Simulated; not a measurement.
# GaBAs2: one candidate of a structure search

The task: take a trial cell of GaBAs2 to zero force and stress.

Method: DFT PBE, scalar-relativistic, plane waves, PAW.

### 1 Starting point

It takes space group P3m1 (No. 156, trigonal). Conventional cell: a = 3.728 Å, b = 3.728 Å, c = 6.148 Å, α = 90.00°, β = 90.00°, γ = 120.00°. Ga (site symmetry 3m) has 4 As at 2.29 to 2.30 Å as nearest neighbours. B (site symmetry 3m) has 4 As at 2.29 to 2.30 Å as nearest neighbours. Around As (site symmetry 3m) lie 3 Ga at 2.29 Å and 1 B at 2.30 Å. Around As (site symmetry 3m) lie 3 B at 2.29 Å and 1 Ga at 2.30 Å.

As a file:

```
CELL_PARAMETERS angstrom
3.72815 0.00000 0.00000
-1.86408 3.22867 0.00000
0.00000 0.00000 6.14836
ATOMIC_POSITIONS crystal
Ga 0.66667 0.33333 0.49998
B 0.33333 0.66667 0.99998
As 0.33333 0.66667 0.37402
As 0.66667 0.33333 0.87402
```

The start is an ordering of an alloy on its end members' structure types: elements ordered on the sites of the GaAs type, B/Ga on Ga (P3m1, No. 156).

### 2 Probe: one point on a coarse mesh

input.yaml

```yaml
crystal:
  lattice:
    - [3.72815166, 0.0, 0.0]
    - [-1.86407583, 3.22867405, 0.0]
    - [0.0, 0.0, 6.14835566]
  atoms:
    - { symbol: Ga, position: [0.66666667, 0.33333333, 0.49998409] }
    - { symbol: B, position: [0.33333333, 0.66666667, 0.99998409] }
    - { symbol: As, position: [0.33333333, 0.66666667, 0.3740159] }
    - { symbol: As, position: [0.66666667, 0.33333333, 0.8740159] }
basis:
  ecutwfc: 420
kpoints:
  mp_grid: { grid: [6, 6, 4] }
hamiltonian:
  xc: pbe
scf:
  occupations: { method: gaussian, width: 0.1 }
  lower_state_search: "off"
output:
  forces: true
  stress: true
  eigenvalues: true
```

The run is started by

```sh
dft run input.yaml --threads 1 --pin off --max-ram 2560MiB --backend cpu --events-out ev --progress --plain --runs-dir out
```

The log of the run, cut to the lines that bear on the results:

```text
Warning: RAYON_NUM_THREADS=1 ignored (pool sized by the plan → 1); use --threads N
[...]
Pseudopotentials: kind: paw
Pseudopotential: Ga, paw, valence charge 13, recommended cutoff 420 eV (normal), Ga.paw
Pseudopotential: B, paw, valence charge 3, recommended cutoff 420 eV (normal), B.paw
Pseudopotential: As, paw, valence charge 15, recommended cutoff 420 eV (normal), As.paw
Functional definition: PBE
[...]
Crystal: 4 atoms, lattice volume = 74.008 Å³
Basis set: ecut = 420 eV, 1449 PW (Γ), exchange–correlation on 50×50×90 points (8 copies of the dense FFT grid, shifted against one another)
Bands: 28, of which v1, the nominal top of the filled ones, is band 23 counted from 1 (22 counted from 0)
Symmetry: 6 space group operations
[...]
SCF converged after 7 iterations
Free energy (F): -13650.409146 eV
[...]
E sigma→0 (E₀):  -13650.409146 eV
Entropy (-TS):   -0.000000 eV (-0.000 meV/atom)
Fermi energy:    9.587832 eV
[...]
--- Forces (eV/Å), atoms counted from 1 ---
  atom   1  Ga     0.00000000    -0.00000000    -0.23327198
  atom   2  B     -0.00000000     0.00000000     0.13647268
  atom   3  As     0.00000000     0.00000000    -3.02673118
  atom   4  As    -0.00000000    -0.00000000     3.12354107
[...]
--- Stress (GPa, compression-positive) ---
        3.201914       0.000000      -0.000000
        0.000000       3.201914       0.000000
       -0.000000       0.000000       3.165471
  P = ⅓ Tr σ = 3.1898 GPa (31.898 kbar)
--- Band table (eV; the first three rows and the last of 24) ---
[...]
```

Wall time 4.5 s (1 thread of Intel Xeon Platinum 8259CL at 2.50GHz (Skylake/Cascade Lake), shared host); peak memory 0.4 GiB.

From the probe: pressure 3.2 GPa, largest force 3.12 eV/Å, gap on this mesh 0.62 eV. A guess like this is first relaxed loosely on the coarse mesh.

### 3 Coarse relaxation

Changes to input.yaml since step 2:

```diff
@@ -23 +23,6 @@
   eigenvalues: true
+relax:
+  adjacent_minimum: "off"
+  f_tol: 0.04
+  max_steps: 70
+  cell: { stress_tol: 0.4 }
```

The run is started by

```sh
dft run input.yaml --threads 1 --pin off --max-ram 2560MiB --backend cpu --events-out ev --progress --plain --runs-dir out
```

The log of the run:

```text
Warning: RAYON_NUM_THREADS=1 ignored (pool sized by the plan → 1); use --threads N
Engine: dft, x86_64-unknown-linux-gnu
[... 5 set-up lines as earlier in the session ...]
  parameter kappa = 0.804
  parameter beta = 0.06672455060314922
  exchange = pbe_x(kappa = kappa, mu = beta*pi^2/3)
  correlation = pbe_c(beta = beta)
Crystal: 4 atoms, lattice volume = 74.008 Å³
Basis set: ecut = 420 eV, 1449 PW (Γ), exchange–correlation on 50×50×90 points (8 copies of the dense FFT grid, shifted against one another)
Bands: 28, of which v1, the nominal top of the filled ones, is band 23 counted from 1 (22 counted from 0)
[... 1 set-up line as earlier in the session ...]
Space group: P3m1 (ITA 156), of the structure as read, at distance tolerance 4.2e-5 Å
k-points: 24 of 144 (time reversal used)
Non-local potential: Ga, projectors of the file, l = 0: 2, l = 1: 2, l = 2: 3, l = 3: 1
Non-local potential: B, projectors of the file, l = 0: 2, l = 1: 2, l = 2: 1
Non-local potential: As, projectors of the file, l = 0: 2, l = 1: 2, l = 2: 3, l = 3: 1
PAW form: soft (Blöchl's): semilocal exchange-correlation on the pseudo side does not see the compensation charge
PAW one-centre angular grid: Ga, 590 points (default); XC on 64 Gauss nodes
PAW one-centre angular grid: B, 110 points (default); XC on 64 Gauss nodes
PAW one-centre angular grid: As, 590 points (default); XC on 64 Gauss nodes
Initial density: superposition of atomic densities (neutral atoms: chi_scale 0, normalization atom), corrected by the library's trained network
Initial wavefunctions: pseudopotential atomic-orbital guess
Functional: x = pbe(κ = 0.804, μ = 0.2195149727645171), c = pbe(β = 0.06672455060314922)
SCF iter   1: F=—  HF=-13650.410139 eV  |F-HF|=—  |Δ(HF+E_count)|=         —  Δρ=1.76e-3  dr2=3.05e-3  ethr=1.77e-3  ⟨swp⟩=5.2  Hψ=2833  notcnv=0
preconditioner: auto → Resta (q_TF=auto, 2.520 Å⁻¹)  ε∞=3.9  [insulator: Δε(μ)=0.627 eV  Ē_g=12.997 eV  σ=0.100 eV  W_gap=1.00  n_scr=22 (ndim 8)  ℏωp=22.0 eV  f_vac=0.041  D(μ)=0.00/eV (n_scr^D=0)  ε∞_Penn≈3.9]
SCF iter   2: F=—  HF=-13650.409096 eV  |F-HF|=—  |Δ(HF+E_count)|=   1.04e-3  Δρ=8.38e-4  dr2=5.42e-4  ethr=6.63e-6  ⟨swp⟩=1.2  Hψ=890  notcnv=0
SCF iter   3: F=—  HF=-13650.409120 eV  |F-HF|=—  |Δ(HF+E_count)|=   2.33e-5  Δρ=2.67e-4  dr2=5.77e-5  ethr=1.18e-6  ⟨swp⟩=3.0  Hψ=1072  notcnv=0
SCF iter   4: F=—  HF=-13650.409144 eV  |F-HF|=—  |Δ(HF+E_count)|=   2.39e-5  Δρ=9.81e-5  dr2=8.75e-6  ethr=1.25e-7  ⟨swp⟩=2.0  Hψ=1082  notcnv=0
SCF iter   5: F=—  HF=-13650.409144 eV  |F-HF|=—  |Δ(HF+E_count)|=   4.96e-7  Δρ=4.29e-5  dr2=1.66e-6  ethr=1.90e-8  ⟨swp⟩=2.0  Hψ=1082  notcnv=0
SCF iter   6: F=—  HF=-13650.409146 eV  |F-HF|=—  |Δ(HF+E_count)|=   1.67e-6  Δρ=2.05e-5  dr2=3.29e-7  ethr=3.60e-9  ⟨swp⟩=2.0  Hψ=962  notcnv=0
SCF iter   7: F=-13650.409146 eV  HF=-13650.409146 eV  |F-HF|=2.95e-8  |Δ(HF+E_count)|=   5.65e-8  Δρ=6.07e-6  dr2=3.02e-8  ethr=2.17e-10  ⟨swp⟩=7.1  Hψ=2933  notcnv=0
SCF 1 converged in 7 iterations: F = -13650.409146 eV  dr2 = 3.02e-8
relax step   1: F+E_penalty+E_count = -13650.40914569 eV  Δ(F+E_penalty+E_count) = +0.000e0 eV  max|allowed force component| = 3.124e0 eV/Å  Δτ_max = 0.0000 Å  P = +3.190 GPa  Ω = 74.008 Å³  (7 SCF iters, dr2 threshold 1.00e-7 eV, accepted)
Crystal: 4 atoms, lattice volume = 73.052 Å³
Basis set: ecut = 420 eV, 1413 PW (Γ), exchange–correlation on 50×50×90 points (8 copies of the dense FFT grid, shifted against one another)
Initial density: handed on by an earlier stage of this run
Initial wavefunctions: those handed on with the density
iter 1 solved again at ethr=2.61e-4 eV; its pass at ethr=3.10e-3 eV (dr2=1.20e-1 eV) is discarded
SCF iter   1: F=—  HF=-13650.929238 eV  |F-HF|=—  |Δ(HF+E_count)|=         —  Δρ=1.24e-2  dr2=1.21e-1  ethr=2.61e-4  ⟨swp⟩=1.0  Hψ=3662  notcnv=0
preconditioner: auto → Kerker (q_TF=auto, 2.526 Å⁻¹)  [metal: Δε(μ)=0.054 eV  Ē_g=12.962 eV  σ=0.100 eV  W_gap=0.30  n_scr=22 (ndim 8)  ℏωp=22.2 eV  f_vac=0.039  D(μ)=0.35/eV (n_scr^D=0)]
SCF iter   2: F=—  HF=-13650.911771 eV  |F-HF|=—  |Δ(HF+E_count)|=   1.75e-2  Δρ=7.18e-3  dr2=5.28e-2  ethr=2.61e-4  ⟨swp⟩=1.8  Hψ=710  notcnv=0
SCF iter   3: F=—  HF=-13650.901220 eV  |F-HF|=—  |Δ(HF+E_count)|=   1.06e-2  Δρ=1.87e-3  dr2=1.07e-2  ethr=1.15e-4  ⟨swp⟩=2.8  Hψ=1221  notcnv=0
SCF iter   4: F=—  HF=-13650.899503 eV  |F-HF|=—  |Δ(HF+E_count)|=   1.72e-3  Δρ=1.15e-3  dr2=3.01e-3  ethr=2.34e-5  ⟨swp⟩=2.0  Hψ=1218  notcnv=0
SCF iter   5: F=—  HF=-13650.898835 eV  |F-HF|=—  |Δ(HF+E_count)|=   6.68e-4  Δρ=6.17e-4  dr2=7.05e-4  ethr=6.54e-6  ⟨swp⟩=2.0  Hψ=1215  notcnv=0
SCF iter   6: F=—  HF=-13650.898866 eV  |F-HF|=—  |Δ(HF+E_count)|=   3.09e-5  Δρ=2.66e-4  dr2=6.54e-5  ethr=1.53e-6  ⟨swp⟩=2.0  Hψ=983  notcnv=0
SCF iter   7: F=—  HF=-13650.898849 eV  |F-HF|=—  |Δ(HF+E_count)|=   1.77e-5  Δρ=1.56e-4  dr2=1.36e-5  ethr=1.42e-7  ⟨swp⟩=2.0  Hψ=1223  notcnv=0
SCF iter   8: F=—  HF=-13650.898863 eV  |F-HF|=—  |Δ(HF+E_count)|=   1.39e-5  Δρ=3.24e-5  dr2=9.61e-7  ethr=2.95e-8  ⟨swp⟩=2.0  Hψ=970  notcnv=0
SCF iter   9: F=-13650.898864 eV  HF=-13650.898864 eV  |F-HF|=4.31e-8  |Δ(HF+E_count)|=   1.34e-6  Δρ=8.20e-6  dr2=8.84e-8  ethr=8.70e-10  ⟨swp⟩=5.5  Hψ=2974  notcnv=0
SCF 2 converged in 9 iterations: F = -13650.898864 eV  dr2 = 8.84e-8
relax step   2: F+E_penalty+E_count = -13650.89886388 eV  Δ(F+E_penalty+E_count) = -4.897e-1 eV  max|allowed force component| = 8.165e-1 eV/Å  Δτ_max = 0.1992 Å  P = +1.644 GPa  Ω = 73.052 Å³  energy of the carried Pulay correction = +3.414e-4 eV  (9 SCF iters, dr2 threshold 4.00e-7 eV, accepted)
Crystal: 4 atoms, lattice volume = 73.779 Å³
iter 1 solved again at ethr=2.90e-5 eV; its pass at ethr=3.10e-3 eV (dr2=1.34e-2 eV) is discarded
SCF iter   1: F=—  HF=-13650.973841 eV  |F-HF|=—  |Δ(HF+E_count)|=         —  Δρ=4.30e-3  dr2=1.38e-2  ethr=2.90e-5  ⟨swp⟩=1.5  Hψ=3748  notcnv=0
preconditioner: auto → Kerker (q_TF=auto, 2.522 Å⁻¹)  [metal: Δε(μ)=0.018 eV  Ē_g=12.815 eV  σ=0.100 eV  W_gap=0.10  n_scr=22 (ndim 8)  ℏωp=22.0 eV  f_vac=0.035  D(μ)=0.39/eV (n_scr^D=0)]
SCF iter   2: F=—  HF=-13650.972140 eV  |F-HF|=—  |Δ(HF+E_count)|=   1.70e-3  Δρ=2.57e-3  dr2=6.33e-3  ethr=2.90e-5  ⟨swp⟩=1.0  Hψ=672  notcnv=0
preconditioner: auto → LDOS  [metal: Δε(μ)=0.011 eV  Ē_g=12.819 eV  σ=0.100 eV  W_gap=0.06  n_scr=22 (ndim 8)  ℏωp=22.0 eV  f_vac=0.035  D(μ)=0.41/eV (n_scr^D=2)  β→1.0]
SCF iter   3: F=—  HF=-13650.971005 eV  |F-HF|=—  |Δ(HF+E_count)|=   1.13e-3  Δρ=7.03e-4  dr2=1.22e-3  ethr=1.38e-5  ⟨swp⟩=2.8  Hψ=1246  notcnv=0
SCF iter   4: F=—  HF=-13650.970559 eV  |F-HF|=—  |Δ(HF+E_count)|=   4.46e-4  Δρ=1.39e-4  dr2=5.17e-5  ethr=2.65e-6  ⟨swp⟩=2.0  Hψ=1225  notcnv=0
SCF iter   5: F=—  HF=-13650.970548 eV  |F-HF|=—  |Δ(HF+E_count)|=   1.06e-5  Δρ=5.62e-5  dr2=5.53e-6  ethr=1.12e-7  ⟨swp⟩=2.0  Hψ=814  notcnv=0
SCF iter   6: F=-13650.970547 eV  HF=-13650.970547 eV  |F-HF|=1.89e-8  |Δ(HF+E_count)|=   1.05e-6  Δρ=1.41e-5  dr2=1.76e-7  ethr=8.70e-10  ⟨swp⟩=4.1  Hψ=3527  notcnv=0
SCF 3 converged in 6 iterations: F = -13650.970547 eV  dr2 = 1.76e-7
relax step   3: F+E_penalty+E_count = -13650.97054744 eV  Δ(F+E_penalty+E_count) = -7.168e-2 eV  max|allowed force component| = 2.863e-1 eV/Å  Δτ_max = 0.0456 Å  P = +0.099 GPa  Ω = 73.779 Å³  energy of the carried Pulay correction = +8.147e-5 eV  (6 SCF iters, dr2 threshold 4.00e-7 eV, accepted)
Crystal: 4 atoms, lattice volume = 74.349 Å³
iter 1 solved again at ethr=7.28e-6 eV; its pass at ethr=3.10e-3 eV (dr2=3.35e-3 eV) is discarded
SCF iter   1: F=—  HF=-13650.981937 eV  |F-HF|=—  |Δ(HF+E_count)|=         —  Δρ=2.35e-3  dr2=3.37e-3  ethr=7.28e-6  ⟨swp⟩=1.3  Hψ=3398  notcnv=0
preconditioner: auto → Resta (q_TF=auto, 2.518 Å⁻¹)  ε∞=3.9  [insulator: Δε(μ)=0.135 eV  Ē_g=12.812 eV  σ=0.100 eV  W_gap=0.51  n_scr=22 (ndim 8)  ℏωp=22.0 eV  f_vac=0.037  D(μ)=0.25/eV (n_scr^D=0)  ε∞_Penn≈3.9]
SCF iter   2: F=—  HF=-13650.981225 eV  |F-HF|=—  |Δ(HF+E_count)|=   7.12e-4  Δρ=1.17e-3  dr2=7.87e-4  ethr=7.28e-6  ⟨swp⟩=1.9  Hψ=742  notcnv=0
preconditioner: auto → Kerker (q_TF=auto, 2.518 Å⁻¹)  [metal: Δε(μ)=0.138 eV  Ē_g=12.819 eV  σ=0.100 eV  W_gap=0.49  n_scr=22 (ndim 8)  ℏωp=22.0 eV  f_vac=0.037  D(μ)=0.24/eV (n_scr^D=0)]
SCF iter   3: F=—  HF=-13650.981077 eV  |F-HF|=—  |Δ(HF+E_count)|=   1.48e-4  Δρ=2.53e-4  dr2=8.14e-5  ethr=1.71e-6  ⟨swp⟩=3.0  Hψ=1225  notcnv=0
SCF iter   4: F=—  HF=-13650.981066 eV  |F-HF|=—  |Δ(HF+E_count)|=   1.07e-5  Δρ=1.30e-4  dr2=2.71e-5  ethr=1.77e-7  ⟨swp⟩=2.0  Hψ=1216  notcnv=0
SCF iter   5: F=—  HF=-13650.981062 eV  |F-HF|=—  |Δ(HF+E_count)|=   3.72e-6  Δρ=5.78e-5  dr2=5.45e-6  ethr=5.89e-8  ⟨swp⟩=2.0  Hψ=984  notcnv=0
SCF iter   6: F=—  HF=-13650.981063 eV  |F-HF|=—  |Δ(HF+E_count)|=   8.57e-7  Δρ=3.39e-5  dr2=1.73e-6  ethr=1.18e-8  ⟨swp⟩=2.0  Hψ=991  notcnv=0
SCF iter   7: F=-13650.981063 eV  HF=-13650.981063 eV  |F-HF|=1.32e-7  |Δ(HF+E_count)|=   1.95e-7  Δρ=1.50e-5  dr2=3.50e-7  ethr=8.70e-10  ⟨swp⟩=3.0  Hψ=2838  notcnv=0
SCF 4 converged in 7 iterations: F = -13650.981063 eV  dr2 = 3.50e-7
relax step   4: F+E_penalty+E_count = -13650.98106276 eV  Δ(F+E_penalty+E_count) = -1.052e-2 eV  max|allowed force component| = 9.436e-2 eV/Å  Δτ_max = 0.0233 Å  P = -0.177 GPa  Ω = 74.349 Å³  energy of the carried Pulay correction = -1.208e-4 eV  (7 SCF iters, dr2 threshold 4.00e-7 eV, accepted)
Crystal: 4 atoms, lattice volume = 74.259 Å³
iter 1 solved again at ethr=3.79e-7 eV; its pass at ethr=3.10e-3 eV (dr2=1.75e-4 eV) is discarded
SCF iter   1: F=—  HF=-13650.981627 eV  |F-HF|=—  |Δ(HF+E_count)|=         —  Δρ=4.49e-4  dr2=1.92e-4  ethr=3.79e-7  ⟨swp⟩=2.0  Hψ=3249  notcnv=0
preconditioner: auto → Kerker (q_TF=auto, 2.519 Å⁻¹)  [metal: Δε(μ)=0.053 eV  Ē_g=12.832 eV  σ=0.100 eV  W_gap=0.28  n_scr=22 (ndim 8)  ℏωp=22.0 eV  f_vac=0.036  D(μ)=0.23/eV (n_scr^D=0)]
SCF iter   2: F=—  HF=-13650.981600 eV  |F-HF|=—  |Δ(HF+E_count)|=   2.67e-5  Δρ=2.48e-4  dr2=6.33e-5  ethr=3.79e-7  ⟨swp⟩=1.4  Hψ=681  notcnv=0
SCF iter   3: F=—  HF=-13650.981588 eV  |F-HF|=—  |Δ(HF+E_count)|=   1.20e-5  Δρ=4.62e-5  dr2=3.52e-6  ethr=1.38e-7  ⟨swp⟩=2.1  Hψ=814  notcnv=0
SCF iter   4: F=—  HF=-13650.981587 eV  |F-HF|=—  |Δ(HF+E_count)|=   6.89e-7  Δρ=2.36e-5  dr2=1.22e-6  ethr=7.65e-9  ⟨swp⟩=2.0  Hψ=1225  notcnv=0
SCF iter   5: F=—  HF=-13650.981587 eV  |F-HF|=—  |Δ(HF+E_count)|=   1.73e-7  Δρ=1.33e-5  dr2=5.12e-7  ethr=2.65e-9  ⟨swp⟩=2.0  Hψ=826  notcnv=0
SCF iter   6: F=-13650.981587 eV  HF=-13650.981587 eV  |F-HF|=1.05e-7  |Δ(HF+E_count)|=   2.04e-8  Δρ=7.56e-6  dr2=8.53e-8  ethr=8.70e-10  ⟨swp⟩=5.0  Hψ=2868  notcnv=0
SCF 5 converged in 6 iterations: F = -13650.981587 eV  dr2 = 8.53e-8
relax step   5: F+E_penalty+E_count = -13650.98158721 eV  Δ(F+E_penalty+E_count) = -5.245e-4 eV  max|allowed force component| = 1.260e-2 eV/Å  Δτ_max = 0.0043 Å  P = -0.025 GPa  Ω = 74.259 Å³  energy of the carried Pulay correction = -8.908e-5 eV  (6 SCF iters, dr2 threshold 4.00e-7 eV, accepted)
Initial wavefunctions: pseudopotential atomic-orbital guess (no wavefunctions were taken with the density)
iter 1 solved again at ethr=1.81e-7 eV; its pass at ethr=3.10e-3 eV (dr2=8.31e-5 eV) is discarded
SCF iter   1: F=—  HF=-13650.981326 eV  |F-HF|=—  |Δ(HF+E_count)|=         —  Δρ=1.84e-4  dr2=6.46e-7  ethr=1.81e-7  ⟨swp⟩=2.2  Hψ=4137  notcnv=0
preconditioner: auto → Kerker (q_TF=auto, 2.519 Å⁻¹)  [metal: Δε(μ)=0.056 eV  Ē_g=12.835 eV  σ=0.100 eV  W_gap=0.30  n_scr=22 (ndim 8)  ℏωp=22.0 eV  f_vac=0.036  D(μ)=0.22/eV (n_scr^D=0)]
SCF iter   2: F=—  HF=-13650.981608 eV  |F-HF|=—  |Δ(HF+E_count)|=   2.82e-4  Δρ=9.36e-5  dr2=2.04e-7  ethr=1.40e-9  ⟨swp⟩=2.1  Hψ=998  notcnv=0
SCF iter   3: F=—  HF=-13650.981703 eV  |F-HF|=—  |Δ(HF+E_count)|=   9.56e-5  Δρ=9.21e-6  dr2=2.76e-8  ethr=4.44e-10  ⟨swp⟩=2.1  Hψ=958  notcnv=0
SCF iter   4: F=—  HF=-13650.981704 eV  |F-HF|=—  |Δ(HF+E_count)|=   6.95e-7  Δρ=2.99e-6  dr2=1.63e-8  ethr=6.00e-11  ⟨swp⟩=2.0  Hψ=1032  notcnv=0
SCF iter   5: F=—  HF=-13650.981704 eV  |F-HF|=—  |Δ(HF+E_count)|=   4.60e-8  Δρ=1.43e-6  dr2=4.88e-9  ethr=3.54e-11  ⟨swp⟩=2.0  Hψ=994  notcnv=0
SCF iter   6: F=-13650.981704 eV  HF=-13650.981704 eV  |F-HF|=6.55e-11  |Δ(HF+E_count)|=   2.08e-9  Δρ=3.86e-7  dr2=1.67e-10  ethr=5.57e-12  ⟨swp⟩=4.0  Hψ=2427  notcnv=0
SCF 6 converged in 6 iterations: F = -13650.981704 eV  dr2 = 1.67e-10
relax step   6: F+E_penalty+E_count = -13650.98170392 eV  Δ(F+E_penalty+E_count) = -1.167e-4 eV  max|allowed force component| = 1.252e-2 eV/Å  Δτ_max = 0.0000 Å  P = -0.023 GPa  Ω = 74.259 Å³  stress off target by 2.84e-2 GPa  SCF on the basis re-selected at this cell (its energy is not comparable with the rows above)  (6 SCF iters)
basis re-selected at this cell: Δ(F+E_penalty+E_count) = -1.167e-4 eV, ΔP = +0.002 GPa vs the last step (what re-selecting the basis moved, of the pressure what is left beyond the Pulay correction that the steps carried, after the strain that the cell walked since its last selection, with what the two solves' SCF thresholds leave and, on support functions, any second-order correction that the steps lacked; it is no measure of the basis error at this ecutwfc). This SCF's stress stands 2.84e-2 GPa from its target on what of the cell is left free (relax.cell.stress_tol is 4.00e-1 GPa) and its largest allowed force component is 1.25e-2 eV/Å (relax.f_tol is 4.00e-2 eV/Å): within both
SCF converged after 6 iterations
Free energy (F): -13650.981704 eV
Harris-Foulkes:  -13650.981704 eV  (|F-HF|=6.55e-11)
Internal energy: -13650.980584 eV  (E = F + TS)
E sigma→0 (E₀):  -13650.981144 eV
Entropy (-TS):   -0.001120 eV (-0.280 meV/atom)
Fermi energy:    9.725345 eV
--- Per-component energies (eV) ---
  E_band       = -533.619690
  E_kinetic    = 366.778016
  E_local      = -5767.193053  (includes V_loc(G=0)·N_el)
  E_nonlocal   = -904.119234
  E_hartree    = 2987.591839
  E_xc         = -258.450599
  E_vxc        = -253.248918  (∫ρ·V_xc dr)
  E_paw        = -5738.536443  (= ΣΔE_a)
  E_vpaw       = 48.979355  (= ΣTr[D̂ρ^β])
  E_aug_tail   = -0.000110  (compensation charges beyond the density's cutoff)
  E_ewald      = -4337.051001
  E_smearing   = -0.001120  (= −TS)
  E_closure    = 0.000000  (closes the sum)
  Σ components = -13650.981704   (vs F -13650.981704, Δ=0.00e0)
--- Forces (eV/Å), atoms counted from 1 ---
  atom   1  Ga     0.00000000    -0.00000000     0.00521602
  atom   2  B      0.00000000     0.00000000     0.00941487
  atom   3  As     0.00000000     0.00000000    -0.00210497
  atom   4  As     0.00000000    -0.00000000    -0.01252335
  max |Σ_I F_I| component: 2.56e-6 eV/Å
--- Stress (GPa, compression-positive) ---
       -0.019962       0.000000      -0.000000
        0.000000      -0.019962      -0.000000
       -0.000000      -0.000000      -0.028416
  P = ⅓ Tr σ = -0.0228 GPa (-0.228 kbar)
--- Band table (eV; the first three rows and the last of 24) ---
  k-point 0: bands = ["-26.8691", "-26.8614", "-26.8614", "-26.8555", "-26.8555", "-26.0683", "-26.0553", "-26.0553", "-26.0338", "-26.0338", "-5.7480", "-5.7019", "-5.7019", "-5.6135", "-5.6135", "-4.6857", "-2.5038", "1.4177", "7.2486", "7.2486", "8.5768", "9.6772", "9.6772", "9.7338", "10.8634", "11.9226", "11.9226", "12.9156"]
  k-point 1: bands = ["-26.8691", "-26.8614", "-26.8614", "-26.8555", "-26.8555", "-26.0683", "-26.0553", "-26.0553", "-26.0338", "-26.0338", "-5.7508", "-5.7019", "-5.7019", "-5.6136", "-5.6136", "-4.5018", "-2.9772", "2.2953", "6.7701", "7.3280", "7.3280", "9.4310", "9.4310", "9.8703", "12.2012", "12.2012", "12.2825", "12.8264"]
  k-point 2: bands = ["-26.8691", "-26.8614", "-26.8614", "-26.8555", "-26.8555", "-26.0683", "-26.0554", "-26.0554", "-26.0338", "-26.0338", "-5.7533", "-5.7020", "-5.7020", "-5.6137", "-5.6137", "-4.1677", "-3.5406", "3.8610", "4.7850", "7.4204", "7.4204", "9.1984", "9.1984", "9.9597", "12.1724", "12.5052", "12.5052", "14.1326"]
  k-point 23: bands = ["-26.8668", "-26.8617", "-26.8612", "-26.8544", "-26.8538", "-26.0661", "-26.0561", "-26.0557", "-26.0320", "-26.0318", "-5.8393", "-5.6816", "-5.6726", "-5.6202", "-5.6181", "-1.9177", "-1.6901", "1.6208", "2.0935", "4.0353", "5.0673", "6.4005", "7.3250", "10.9267", "11.4788", "13.3740", "14.0331", "14.3765"]
--- Relaxed structure (5 steps of the walk, 5 accepted, 1 SCFs on fresh bases) ---
  F+E_penalty+E_count = -13650.98170392 eV   max|allowed force component| = 1.252e-2 eV/Å   (the final SCF, on the basis selected at the relaxed cell)
  cell:  # Å, volume = 74.2591 Å³
    - [3.70916332126182, -1.4054195312151099e-18, -2.374027858949561e-18]
    - [-1.85458166063091, 3.2122296629981975, 1.1870139294747812e-18]
    - [-3.91517538644299e-18, 3.00840248767881e-33, 6.232567807851863]
  atoms:
    - { symbol: Ga, position: [0.6666666666666665, 0.33333333333333326, 0.5036289231349912] }
    - { symbol: B, position: [0.3333333333333333, 0.6666666666666665, 1.0042097841132018] }
    - { symbol: As, position: [0.3333333333333333, 0.6666666666666665, 0.3405680574935455] }
    - { symbol: As, position: [0.6666666666666665, 0.33333333333333326, 0.8995932152582611] }
```

Run time: 32 s. Hardware: 1 thread of Intel Xeon Platinum 8259CL at 2.50GHz (Skylake/Cascade Lake), shared host; peak memory 0.43 GiB.

Step by step:

```
step  energy from step 1 (eV/cell)  largest force component (eV/Å)  pressure (GPa)  volume (Å³)
   1                        0.0000                          3.1235            3.19        74.01
   2                       -0.4897                          0.8165            1.64        73.05
   3                       -0.5614                          0.2863            0.10        73.78
   4                       -0.5719                          0.0944           -0.18        74.35
   5                       -0.5724                          0.0126           -0.02        74.26
   6                       -0.5726                          0.0125           -0.02        74.26
```

Step 1 is the start. Step 6 repeats the geometry before it on a plane-wave basis chosen anew for that cell, so its energy need not be comparable with the rows above.

|  | before | after | change |
| --- | --- | --- | --- |
| a (Å) | 3.728 | 3.709 | -0.5 % |
| b (Å) | 3.728 | 3.709 | -0.5 % |
| c (Å) | 6.148 | 6.233 | +1.4 % |
| volume (Å³/atom) | 18.50 | 18.56 | +0.3 % |
| shortest distance (Å) | 2.288 | 2.096 | -8.4 % |
| space group (0.01 Å) | P3m1 | P3m1 | same |

The run keeps the 6 symmetry operations of the start, so it could not have lowered the symmetry.

[end of part 1 of 2]
